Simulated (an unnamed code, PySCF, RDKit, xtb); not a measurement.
# CHF3OSi: a search for the lowest isomer

Task: start from the formula CHF3OSi, draw up candidate structures, narrow them down in stages, and characterise the one that lies lowest at 298.15 K.

Plan: many cheap relaxations first (GFN2-xTB), then density-functional screening, relaxation at PBE0-D3(BJ)/def2-SVP, vibrations and a final energy. The numbers are computed, not measured.

7 further runs of the same task are left out: 7 set aside as unsound or not needed.

**1. Drawing up candidates**

All bonding patterns within simple valence rules are listed by program: one Lewis structure each, at most two rings and one unusual centre or charged pair. O–O, O–halogen and N–halogen bonds and N–N–N chains are not drawn. That gives 29 candidates.

c046 FC(F)(F)O[SiH] (triplet); c071 F[C@@H]1O[Si]1(F)F; c151 O[Si-](F)(F)=[C+]F; c202 O=C[Si](F)(F)F; c240 F[Si]OC(F)F (triplet); c272 F[Si]OC(F)F; c293 [CH]O[Si](F)(F)F; c307 OC(F)(F)[Si]F; c388 F/C=[O+]/[Si-](F)F; c392 O=[SiH]C(F)(F)F; c408 O=[Si-](F)(F)[CH+]F; c450 OC(F)(F)[Si]F (triplet); c458 F[C]O[SiH](F)F (triplet); c488 O[Si]C(F)(F)F; c559 F[Si-]1[OH+]C1(F)F; c591 FC(F)(F)O[SiH]; c607 O[Si](F)=C(F)F; c663 O[Si]C(F)(F)F (triplet); c717 O[C+]=[Si-](F)(F)F; c741 F[SiH-][O+]=C(F)F; c744 O=[Si@H-](F)[C+](F)F; c797 [CH]O[Si](F)(F)F (triplet); c836 F[Si-]1(F)(F)[CH+]O1; c845 F/C=[O+]\[Si-](F)F; c866 O=C(F)[SiH](F)F; c871 F[Si@@H]1OC1(F)F; c918 OC(F)=[Si](F)F; c961 F[C]O[SiH](F)F; c994 O=[Si](F)C(F)F.

Candidates are built by distance geometry, with a force field where one applies, in up to four conformers (letters a to d). 6 starts with atoms placed at random are added, to find patterns that the rules miss.

**2. Search with GFN2-xTB**

All 50 starts are relaxed the same way. One of them, c559a (enumerated, embedded by distance geometry and MMFF94), in full:

The input, start.xyz:

```xyz
7
c559a
C     -1.586946     1.309239     0.878400
F     -2.972141     1.159249    -1.612595
F     -1.962587     0.103851     1.225829
F     -1.131427     2.019199     1.927472
O     -0.801373     1.338969    -0.332122
Si    -2.222507     2.210989    -0.615222
H     -0.842915     0.423996    -0.743019
```

The run is started by

```bash
$ xtb start.xyz --gfn 2 --opt
```

Output, cut to the lines that bear on the results:

```text
* xtb version 6.7.1
[...]
          :  # basis functions                  31          :
[...]
          :  # electrons                        36          :
[...]
          :  Hamiltonian                  GFN2-xTB          :
[...]
          :  net charge                          0          :
          :  unpaired electrons                  0          :
[...]
   *** convergence criteria satisfied after 12 iterations ***
[...]
   *** GEOMETRY OPTIMIZATION CONVERGED AFTER 25 ITERATIONS ***
[...]
   *** convergence criteria satisfied after 3 iterations ***
[...]
         ::                     SUMMARY                     ::
         :::::::::::::::::::::::::::::::::::::::::::::::::::::
         :: total energy             -22.660315907419 Eh    ::
         :: gradient norm              0.000544218562 Eh/a0 ::
         :: HOMO-LUMO gap              2.582174797357 eV    ::
         ::.................................................::
         :: SCC energy               -22.719472998340 Eh    ::
         :: -> isotropic ES            0.067242971615 Eh    ::
         :: -> anisotropic ES         -0.002899136150 Eh    ::
         :: -> anisotropic XC         -0.020454925486 Eh    ::
         :: -> dispersion             -0.003887613452 Eh    ::
         :: repulsion energy           0.059157090922 Eh    ::
         :: add. restraining           0.000000000000 Eh    ::
         :: total charge               0.000000000000 e     ::
         :::::::::::::::::::::::::::::::::::::::::::::::::::::
[...]
        18        2.0000           -0.3972151             -10.8088 (HOMO)
        19                         -0.3023219              -8.2266 (LUMO)
[...]
     #   Z          covCN         q      C6AA      α(0)
     1   6 C        3.274     0.342    20.165     7.235
     2   9 F        0.705    -0.226    11.517     4.007
     3   9 F        0.787    -0.263    11.903     4.075
     4   9 F        0.789    -0.282    12.119     4.112
     5   8 O        1.665    -0.422    21.283     6.228
     6  14 Si       1.571     0.525   181.302    28.668
     7   1 H        0.804     0.325     0.649     1.266
[...]
     #   Z sym  total        # sym  WBO       # sym  WBO       # sym  WBO
 ---------------------------------------------------------------------------
     1   6 C    3.740 --     5 O    1.082     3 F    0.911     4 F    0.900
                             6 Si   0.812
     2   9 F    1.271 --     6 Si   1.236
     3   9 F    1.028 --     1 C    0.911
     4   9 F    1.003 --     1 C    0.900
     5   8 O    2.051 --     1 C    1.082     7 H    0.863
     6  14 Si   2.115 --     2 F    1.236     1 C    0.812
     7   1 H    0.894 --     5 O    0.863
 ---------------------------------------------------------------------------
[...]
molecular dipole:
                 x           y           z       tot (Debye)
 q only:       -0.197       1.125      -0.578
   full:        0.231       0.345      -0.377       1.425
molecular quadrupole (traceless):
[...]
          | TOTAL ENERGY              -22.660315907419 Eh   |
          | GRADIENT NORM               0.000544218562 Eh/α |
          | HOMO-LUMO GAP               2.582174797357 eV   |
           -------------------------------------------------
[...]
```

**3. What the search left**

48 of the 50 relaxations converged; 13 ended on a minimum already found. 35 distinct structures remain, the lowest 22 here:

| label | start | SMILES after | spin | energy (kcal/mol) | note |
| --- | --- | --- | --- | --- | --- |
| c168 | random and drawn | O=C[Si](F)(F)F | singlet | 0.0 |  |
| c866a | drawn | O=C(F)[SiH](F)F | singlet | 15.4 |  |
| c866b | drawn | O=C(F)[SiH](F)F | singlet | 15.4 |  |
| c293a | drawn | [CH]O[Si](F)(F)F | singlet | 18.5 |  |
| c961a | drawn | F[C]O[SiH](F)F | singlet | 20.6 |  |
| c994a | drawn | O=[Si](F)C(F)F | singlet | 24.3 |  |
| c994b | drawn | O=[Si](F)C(F)F | singlet | 25.7 |  |
| c408a | drawn | F[C@@H]1O[Si]1(F)F | singlet | 26.3 | bonds changed |
| c272a | drawn | F[Si]OC(F)F | singlet | 28.4 |  |
| c845a | drawn | [F][CH][O][Si]([F])[F] ‡ | singlet | 39.3 |  |
| c717a | drawn | [OH][C][Si]([F])([F])[F] ‡ | singlet | 40.8 |  |
| c388a | drawn | [F][Si][F].[O][CH][F] ‡ | singlet | 41.1 | fell apart |
| c871a | drawn | F[Si@@H]1OC1(F)F | singlet | 48.0 |  |
| c392b | drawn | O=[SiH]C(F)(F)F | singlet | 49.6 |  |
| c797a | drawn | [CH]O[Si](F)(F)F | triplet | 53.0 |  |
| c918a | drawn | OC(F)=[Si](F)F | singlet | 54.2 |  |
| c918b | drawn | OC(F)=[Si](F)F | singlet | 57.6 |  |
| c591a | drawn | FC(F)(F)O[SiH] | singlet | 60.4 |  |
| c607a | drawn | O[Si](F)=C(F)F | singlet | 62.1 |  |
| c741c | drawn | [F][SiH][O][C]([F])[F] ‡ | singlet | 65.1 |  |
| c741a | drawn | [F][SiH][O][C]([F])[F] ‡ | singlet | 65.4 |  |
| c741b | drawn | [F][SiH][O][C]([F])[F] ‡ | singlet | 65.4 |  |

‡ marks the bonded skeleton alone, with all bonds drawn single: no Lewis structure was assigned that passes a check against the bond lengths.

GFN2-xTB has no spin polarisation, so it can't rank spin states and is rough for open shells.

**4. Screening with a density functional**

A choice of the minima (the low ones first, few conformers of a pattern, up to a cap) and the lowest that fell apart get a single point at r2SCAN-D4/def2-SVP on the tight-binding geometry, and one at HF/STO-3G for comparison. The lowest singlets are also tried as triplets at the same geometry (label ending in t). The first, c168:

The input, input.yaml:

```yaml
crystal:
  periodic: [false, false, false]
  atoms:
    - {symbol: C, position_ang: [-0.094582, -1.373278, -0.205195]}
    - {symbol: F, position_ang: [0.123897, 0.980064, 1.412015]}
    - {symbol: F, position_ang: [-0.600390, 1.401459, -0.963131]}
    - {symbol: F, position_ang: [-2.245776, 0.455110, 0.688828]}
    - {symbol: O, position_ang: [-0.762821, -2.261860, -0.660016]}
    - {symbol: Si, position_ang: [-0.738100, 0.371970, 0.230393]}
    - {symbol: H, position_ang: [0.986031, -1.547395, -0.013915]}
basis:
  gaussian:
    orbitals: def2-SVP
hamiltonian:
  xc: r2scan
  dispersion: d4
output: {orbitals: {seedname: orbitals}}
scf:
  lower_state_search: "off"
```

The run is started by

```bash
$ dft run input.yaml --threads 1 --pin off --max-ram 2610MiB --events-out events.jsonl --progress --plain --runs-dir runs
```

Output, cut to the lines that bear on the results:

```text
Warning: RAYON_NUM_THREADS=1 ignored (pool sized by the plan → 1); use --threads N
Functional definition: r2SCAN
  name "r2SCAN"
[...]
999 factors; their error is unknown
[...]
mean field -19115.58232978 eV, -702.4846936123 hartree, gradient 2.2e-6 eV, S^2 0.000000; 0 other end points of the search recorded, 0 dependent functions left out
reference -19115.58233672 eV, -702.4846938675 hartree; 28, 28 occupied and 65, 65 virtual orbitals, 999 factors
Total energy: -19115.61729015 eV, -702.4859783824 hartree
Checks for a lower state left out: stability, starts, cluster_reference, orbital_swaps, neighbouring_geometries, increment
```

Run time: 4.5 s. Hardware: 1 thread of AMD EPYC (Zen 3), shared host; peak memory 0.12 GiB.

Relative energies in kcal/mol, each column from its lowest structure that stays in one piece:

| label | SMILES | spin | GFN2-xTB | HF/STO-3G | r2SCAN-D4/def2-SVP |
| --- | --- | --- | --- | --- | --- |
| c168 | O=C[Si](F)(F)F | singlet | 0.0 | 0.0 | 0.0 |
| c866a | O=C(F)[SiH](F)F | singlet | 15.4 | 6.3 | 23.6 |
| c866b | O=C(F)[SiH](F)F | singlet | 15.4 | 6.7 | 23.9 |
| c408a | F[C@@H]1O[Si]1(F)F | singlet | 26.3 | 29.5 | 40.4 |
| c797a | [CH]O[Si](F)(F)F | triplet | 53.0 | 32.7 | 43.2 |
| c293a | [CH]O[Si](F)(F)F | singlet | 18.5 | 40.0 | 43.8 |
| c388a | [F][Si][F].[O][CH][F] ‡ | singlet | 41.1 | 35.6 | 46.4 |
| c168t | O=C[Si](F)(F)F | triplet | – | – | 52.3 |
| c961a | F[C]O[SiH](F)F | singlet | 20.6 | 20.3 | 53.0 |
| c272a | F[Si]OC(F)F | singlet | 28.4 | 4.7 | 53.8 |
| c845a | [F][CH][O][Si]([F])[F] ‡ | singlet | 39.3 | 58.0 | 64.7 |
| c994b | O=[Si](F)C(F)F | singlet | 25.7 | 63.7 | 75.4 |
| c994a | O=[Si](F)C(F)F | singlet | 24.3 | 64.7 | 76.4 |
| c866at | O=C(F)[SiH](F)F | triplet | – | – | 118.9 |

‡ marks the bonded skeleton alone, with all bonds drawn single: no Lewis structure was assigned that passes a check against the bond lengths.

**5. Relaxing the best candidates**

3 candidates are relaxed at PBE0-D3(BJ)/def2-SVP (chosen among the lowest in one piece). The first, c168:

Edit input.yaml of step 4 so:

```diff
@@ -11,9 +11,5 @@
 basis:
-  gaussian:
-    orbitals: def2-SVP
-hamiltonian:
-  xc: r2scan
-  dispersion: d4
-output: {orbitals: {seedname: orbitals}}
-scf:
-  lower_state_search: "off"
+  gaussian: {orbitals: def2-SVP}
+hamiltonian: {xc: {name: PBE0}, dispersion: d3bj}
+relax: {f_tol: 0.003}
+scf: {lower_state_search: off}
```

The run is started by

```bash
$ dft run input.yaml --threads 1 --pin off --max-ram 2610MiB --events-out events.jsonl --progress --plain --runs-dir runs
```

Output, cut to the lines that bear on the results:

```text
Warning: RAYON_NUM_THREADS=1 ignored (pool sized by the plan → 1); use --threads N
[...]
Functional definition: PBE0
  name "PBE0"
[...]
937 factors; integrals over basis functions are off by at most 3.8e-4 eV
[...]
mean field -19106.82446522 eV, -702.1628480262 hartree, gradient 2.9e-6 eV, S^2 0.000000; 0 other end points of the search recorded, 0 dependent functions left out
[...]
reference -19106.82448355 eV, -702.1628486995 hartree; 28, 28 occupied and 65, 65 virtual orbitals, 937 factors
relax step   1: F+E_penalty+E_count = -19106.93221786 eV  Δ(F+E_penalty+E_count) = +0.000e0 eV  max|allowed force component| = 8.355e-1 eV/Å  Δτ_max = 0.0000 Å  (15 SCF iters, accepted)
[...]
relax step  12: F+E_penalty+E_count = -19107.00482468 eV  Δ(F+E_penalty+E_count) = -5.567e-7 eV  max|allowed force component| = 4.691e-2 eV/Å  Δτ_max = 0.0071 Å  (22 SCF iters, accepted)
[...]
relax step  44: F+E_penalty+E_count = -19107.00544341 eV  Δ(F+E_penalty+E_count) = -3.244e-7 eV  max|allowed force component| = 2.359e-3 eV/Å  Δτ_max = 0.0035 Å  (15 SCF iters, accepted)
Total energy: -19107.00546183 eV, -702.1694995289 hartree
Atom 0 at    -0.086020    -1.345575    -0.204398 Å, force     0.001780    -0.001915    -0.000578 eV/Å
Atom 1 at     0.014691     0.932407     1.557713 Å, force    -0.000470    -0.000237    -0.000007 eV/Å
Atom 2 at    -0.413624     1.420580    -0.943212 Å, force    -0.000490    -0.000631     0.000423 eV/Å
Atom 3 at    -2.297441     0.378240     0.510568 Å, force    -0.000213     0.000156     0.000076 eV/Å
Atom 4 at    -0.836135    -2.284033    -0.268086 Å, force     0.000828     0.001068     0.000044 eV/Å
Atom 5 at    -0.725491     0.393853     0.244572 Å, force     0.000925     0.001391    -0.000300 eV/Å
Atom 6 at     1.012278    -1.469401    -0.408178 Å, force    -0.002359     0.000169     0.000341 eV/Å
Dipole moment:     0.340904     0.005808    -0.054265 e Å
Checks for a lower state left out: stability, starts, cluster_reference, orbital_swaps, neighbouring_geometries, increment
```

Run time: 4.9 min. Hardware: 1 thread of AMD EPYC (Zen 3), shared host; peak memory 0.18 GiB.

Energy change by step (eV): 0.0000, -0.0507, -0.0715, -0.0719, -0.0720, -0.0725, -0.0725, -0.0725, -0.0725, -0.0726, -0.0726, -0.0726, -0.0727, -0.0727, -0.0727, -0.0728, -0.0728, -0.0728, -0.0729, -0.0729, -0.0730, -0.0727, -0.0674, -0.0730, -0.0730, -0.0731, -0.0731, -0.0731, -0.0731, -0.0731.

After the run. Bond lengths: C1–O5 1.203 Å, C1–Si6 1.907 Å, F2–Si6 1.601 Å, F3–Si6 1.601 Å, F4–Si6 1.594 Å, C1–H7 1.124 Å. Angles: O5–C1–Si6 121.0°, C1–Si6–F2 110.2°, C1–Si6–F3 110.2°, C1–Si6–F4 111.2°, F2–Si6–F3 107.6°, F2–Si6–F4 108.8°, F3–Si6–F4 108.8°, O5–C1–H7 120.9°, Si6–C1–H7 118.1°.

**6. After refinement**

| label | spin | r2SCAN-D4/def2-SVP (kcal/mol) | PBE0-D3(BJ)/def2-SVP, relaxed (kcal/mol) | time |
| --- | --- | --- | --- | --- |
| c168 | singlet | 0.0 | 0.0 | 4.9 min |
| c866a | singlet | 23.6 | 23.5 | 99 s |
| c866b | singlet | 23.9 | 23.8 | 3.7 min |

c168: Bond lengths: C1–O5 1.203 Å, C1–Si6 1.907 Å, F2–Si6 1.601 Å, F3–Si6 1.601 Å, F4–Si6 1.594 Å, C1–H7 1.124 Å. Angles: O5–C1–Si6 121.0°, C1–Si6–F2 110.2°, C1–Si6–F3 110.2°, C1–Si6–F4 111.2°, F2–Si6–F3 107.6°, F2–Si6–F4 108.8°, F3–Si6–F4 108.8°, O5–C1–H7 120.9°, Si6–C1–H7 118.1°.

c866a: Bond lengths: C1–F2 1.341 Å, C1–O5 1.183 Å, C1–Si6 1.913 Å, F3–Si6 1.606 Å, F4–Si6 1.606 Å, Si6–H7 1.472 Å. Angles: F2–C1–O5 121.4°, F2–C1–Si6 113.5°, O5–C1–Si6 125.1°, C1–Si6–F3 108.1°, C1–Si6–F4 108.1°, F3–Si6–F4 108.3°, C1–Si6–H7 110.9°, F3–Si6–H7 110.6°, F4–Si6–H7 110.6°.

c866b: Bond lengths: C1–F2 1.349 Å, C1–O5 1.180 Å, C1–Si6 1.914 Å, F3–Si6 1.607 Å, F4–Si6 1.603 Å, Si6–H7 1.474 Å. Angles: F2–C1–O5 121.3°, F2–C1–Si6 110.4°, O5–C1–Si6 128.2°, C1–Si6–F3 107.3°, C1–Si6–F4 107.0°, F3–Si6–F4 108.7°, C1–Si6–H7 113.1°, F3–Si6–H7 110.0°, F4–Si6–H7 110.6°.

**7. Are they minima? Harmonic frequencies**

The lowest few in one piece go on as finalists. Harmonic vibrations at PBE0-D3(BJ)/def2-SVP test each finalist and give the zero-point energy and the thermal terms. The first, c168:

The input, input.yaml:

```yaml
crystal:
  periodic: [false, false, false]
  atoms:
    - {symbol: C, position_ang: [-0.086020, -1.345575, -0.204398]}
    - {symbol: F, position_ang: [0.014691, 0.932407, 1.557713]}
    - {symbol: F, position_ang: [-0.413624, 1.420580, -0.943212]}
    - {symbol: F, position_ang: [-2.297441, 0.378240, 0.510568]}
    - {symbol: O, position_ang: [-0.836135, -2.284033, -0.268086]}
    - {symbol: Si, position_ang: [-0.725491, 0.393853, 0.244572]}
    - {symbol: H, position_ang: [1.012278, -1.469401, -0.408178]}
basis:
  gaussian:
    orbitals: def2-SVP
hamiltonian:
  xc: {name: PBE0}
  dispersion: d3bj
scf:
  lower_state_search: off
phonons: {}
```

The run is started by

```bash
$ dft run input.yaml --threads 1 --pin off --max-ram 2610MiB --events-out events.jsonl --progress --plain --runs-dir runs
```

Output, cut to the lines that bear on the results:

```text
Warning: RAYON_NUM_THREADS=1 ignored (pool sized by the plan → 1); use --threads N
Functional definition: PBE0
  name "PBE0"
[...]
938 factors; integrals over basis functions are off by at most 4.3e-4 eV
[...]
mean field -19106.89715805 eV, -702.1655194383 hartree, gradient 4.1e-6 eV, S^2 0.000000; 0 other end points of the search recorded, 0 dependent functions left out
[...]
reference -19106.89717619 eV, -702.1655201049 hartree; 28, 28 occupied and 65, 65 virtual orbitals, 938 factors
[...]
938 factors; integrals over basis functions are off by at most 4.3e-4 eV
mean field -19106.89695999 eV, -702.1655121599 hartree, gradient 1.4e-6 eV, S^2 0.000000; 0 other end points of the search recorded, 0 dependent functions left out
[...]
reference -19106.89697814 eV, -702.1655128268 hartree; 28, 28 occupied and 65, 65 virtual orbitals, 938 factors
[...]
938 factors; integrals over basis functions are off by at most 4.3e-4 eV
[...]
Total energy: -19107.00546990 eV, -702.1694998255 hartree
Atom 0 at    -0.086020    -1.345575    -0.204398 Å, force     0.001793    -0.001927    -0.000527 eV/Å
Atom 1 at     0.014691     0.932407     1.557713 Å, force    -0.000518    -0.000234    -0.000015 eV/Å
Atom 2 at    -0.413624     1.420580    -0.943212 Å, force    -0.000546    -0.000622     0.000447 eV/Å
Atom 3 at    -2.297441     0.378240     0.510568 Å, force    -0.000198     0.000152     0.000042 eV/Å
Atom 4 at    -0.836135    -2.284033    -0.268086 Å, force     0.000799     0.001101     0.000050 eV/Å
Atom 5 at    -0.725491     0.393853     0.244572 Å, force     0.001048     0.001359    -0.000303 eV/Å
Atom 6 at     1.012278    -1.469401    -0.408178 Å, force    -0.002377     0.000171     0.000307 eV/Å
Dipole moment:     0.340903     0.005809    -0.054263 e Å
Vibrations: 16.74 130.04 173.64 271.67 304.47 321.91 448.73 676.45 875.40 889.34 1002.90 1016.54 1398.46 1838.62 2887.88 cm⁻¹, zero-point energy 0.759575 eV
Checks for a lower state left out: stability, starts, cluster_reference, orbital_swaps, neighbouring_geometries, increment
```

Run time: 3.6 min. Hardware: 1 thread of AMD EPYC (Zen 3), shared host; peak memory 0.18 GiB.

**8. Thermal terms of the finalists**

At 298.15 K and 1 atm, ideal gas, rigid rotor and harmonic oscillator:

| label | SMILES | spin | point group | lowest mode (cm⁻¹) | zero-point (kcal/mol) | G − E (kcal/mol) |
| --- | --- | --- | --- | --- | --- | --- |
| c168 | O=C[Si](F)(F)F | singlet | Cs | 17 | 17.5 | -3.1 |
| c866a | O=C(F)[SiH](F)F | singlet | Cs | 19 | 16.8 | -3.6 |
| c866b | O=C(F)[SiH](F)F | singlet | C1 | 27 | 16.8 | -3.9 |

Chiral structures get −RT ln 2 for their mirror image.

**9. The final energy**

Each finalist gets a single point at CCSD(T)/def2-SVP + MP2/def2-TZVPP - MP2/def2-SVP.

c168, CCSD(T)/def2-SVP:

Edit input.yaml of step 7 so:

```diff
@@ -1 +1,4 @@
+basis:
+  gaussian:
+    orbitals: def2-SVP
 crystal:
@@ -10,10 +13,5 @@
     - {symbol: H, position_ang: [1.012278, -1.469401, -0.408178]}
-basis:
-  gaussian:
-    orbitals: def2-SVP
-hamiltonian:
-  xc: {name: PBE0}
-  dispersion: d3bj
-scf:
-  lower_state_search: off
-phonons: {}
+correlation:
+  method: ccsd_t
+  frozen_orbitals: {H: 0, O: 1, Si: 5, F: 1, C: 1}
+total_charge: 0
```

The run is started by

```bash
$ dft run input.yaml --threads 1 --pin off --max-ram 2610MiB --events-out events.jsonl --progress --plain --runs-dir runs
```

Output, cut to the lines that bear on the results:

```text
Warning: RAYON_NUM_THREADS=1 ignored (pool sized by the plan → 1); use --threads N
Functional definition: HF
  name "HF"
[...]
876 factors; integrals over basis functions are off by at most 1.1e-3 eV
[...]
mean field -19056.24544428 eV, -700.3041032902 hartree, gradient 2.3e-6 eV, S^2 0.000000; 0 other end points of the search recorded, 0 dependent functions left out
10 core orbitals not correlated: weight in the atoms' cores, before any rotation towards them, 1.000 or more for the frozen orbitals, at most 0.000 for the correlated occupied ones
reference -19056.24544428 eV, -700.3041032902 hartree; 18, 18 occupied and 65, 65 virtual orbitals, 876 factors
second order -25.78796066 eV of doubles, -0.00000000 eV of singles
cycle   1  -25.51852049 eV  change    2.7e-1 eV  update   1.2e-1
[...]
cycle   9  -26.25245794 eV  change    1.2e-5 eV  update   2.3e-5
perturbative correction -0.56205765 eV, -0.0206552376 hartree
Total energy: -19083.05995986 eV, -701.2895185624 hartree
```

Run time: 31 s. Hardware: 1 thread of AMD EPYC (Zen 3), shared host; peak memory 0.37 GiB.

**10. c168 at MP2/def2-TZVPP**

The input, input.yaml:

```yaml
crystal:
  periodic: [false, false, false]
  atoms:
    - symbol: C
      position_ang: [-0.086020, -1.345575, -0.204398]
    - symbol: F
      position_ang: [0.014691, 0.932407, 1.557713]
    - symbol: F
      position_ang: [-0.413624, 1.420580, -0.943212]
    - symbol: F
      position_ang: [-2.297441, 0.378240, 0.510568]
    - symbol: O
      position_ang: [-0.836135, -2.284033, -0.268086]
    - symbol: Si
      position_ang: [-0.725491, 0.393853, 0.244572]
    - symbol: H
      position_ang: [1.012278, -1.469401, -0.408178]
basis:
  gaussian:
    orbitals: def2-TZVPP
correlation:
  method: mp2
  frozen_orbitals: {H: 0, O: 1, Si: 5, F: 1, C: 1}
```

The run is started by

```bash
$ dft run input.yaml --threads 1 --pin off --max-ram 2610MiB --events-out events.jsonl --progress --plain --runs-dir runs
```

Output:

```text
Warning: RAYON_NUM_THREADS=1 ignored (pool sized by the plan → 1); use --threads N
Functional definition: HF
  name "HF"
  exchange = exact_x
  correlation = 0
1348 factors; integrals over basis functions are off by at most 1.2e-3 eV
mean field evaluation 1: about -19068.6301 eV, gradient 5.3e1 eV
mean field evaluation 2: about -19068.8729 eV, gradient 5.3e1 eV
mean field evaluation 4: about -19073.7363 eV, gradient 4.1e0 eV
mean field evaluation 8: about -19073.8228 eV, gradient 6.8e-1 eV
mean field evaluation 16: about -19073.8253 eV, gradient 4.5e-6 eV
mean field -19073.82532467 eV, -700.9501519783 hartree, gradient 4.5e-6 eV, S^2 0.000000; 0 other end points of the search recorded, 0 dependent functions left out
10 core orbitals not correlated: weight in the atoms' cores, before any rotation towards them, 1.000 or more for the frozen orbitals, at most 0.000 for the correlated occupied ones
reference -19073.82532467 eV, -700.9501519783 hartree; 18, 18 occupied and 183, 183 virtual orbitals, 1348 factors
second order -33.65924871 eV of doubles, -0.00000000 eV of singles
Total energy: -19107.48457337 eV, -702.1871065533 hartree
```

Wall time 19 s (1 thread of AMD EPYC (Zen 3), shared host); peak memory 0.42 GiB.

[end of part 1 of 2]
